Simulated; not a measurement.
# HfO2: properties of a relaxed candidate

Program: an electronic-structure code. Level of theory: DFT PBE, scalar-relativistic, plane waves, PAW, unless a step names another level. These are calculated values, not measurements.

## 1. The starting structure

The structure is cubic, space group Fm-3m (No. 225). Conventional cell: a = 5.098 Å, b = 5.098 Å, c = 5.098 Å, α = 90.00°, β = 90.00°, γ = 90.00°. Hf (site symmetry m-3m) has 8 O at 2.21 Å as nearest neighbours. Around O (site symmetry -43m) lie 4 Hf at 2.21 Å.

Structure file:

```cif
data_structure
_symmetry_space_group_name_H-M 'Fm-3m'
_symmetry_Int_Tables_number 225
_cell_length_a 5.0975
_cell_length_b 5.0975
_cell_length_c 5.0975
_cell_angle_alpha 90.000
_cell_angle_beta 90.000
_cell_angle_gamma 90.000
_cell_volume 132.46
loop_
_atom_site_label
_atom_site_type_symbol
_atom_site_symmetry_multiplicity
_atom_site_Wyckoff_symbol
_atom_site_fract_x
_atom_site_fract_y
_atom_site_fract_z
_atom_site_occupancy
Hf1 Hf 4 a 0.00000 0.00000 0.00000 1
O1 O 8 c 0.25000 0.25000 0.75000 1
```

The cell was relaxed beforehand at this level, from a distorted copy of a database structure. At a tolerance of 0.02 Å it has space group Fm-3m (No. 225); it has 11.04 Å³/atom, an uncorrected energy of -3.37 eV/atom over the elements and, on its mesh, gap 3.75 eV.

## 2. Level of theory: HSE06

input.yaml reads:

```yaml
crystal:
  lattice:
    - [0.0, 2.548755294, 2.548755294]
    - [2.548755294, 0.0, 2.548755294]
    - [2.548755294, 2.548755294, 0.0]
  atoms:
    - { symbol: Hf, position: [0.0, 0.0, 0.0] }
    - { symbol: O, position: [0.75, 0.75, 0.75] }
    - { symbol: O, position: [0.25, 0.25, 0.25] }
basis:
  ecutwfc: 420
kpoints:
  mp_grid: { grid: [6, 6, 6] }
  band_path:
    path:
      - [[0.0, 0.0, 0.0], [0.5, 0.0, 0.5], [0.625, 0.25, 0.625]]
      - [[0.375, 0.375, 0.75], [0.0, 0.0, 0.0], [0.5, 0.5, 0.5], [0.5, 0.25, 0.75], [0.5, 0.0, 0.5]]
    npoints: 4
hamiltonian:
  xc: hse06
scf:
  occupations: { method: gaussian, width: 0.02 }
output:
  forces: true
  stress: true
  eigenvalues: true
  populations: true
  dos: { projected: true, de: 0.02 }
  bader: false
  write_density: true
  write_potential: true
  elf: true
  volumetric_format: npy
```

Launch:

```console
$ dft run input.yaml --threads 1 --pin off --max-ram 2048MiB --backend cpu --events-out ev --progress --plain --runs-dir out
```

**Question.** How long does this run take on 1 thread of Arm Neoverse V1, shared host, and how much memory does it need?

About 4.8 min, with a peak of 1.2 GiB.
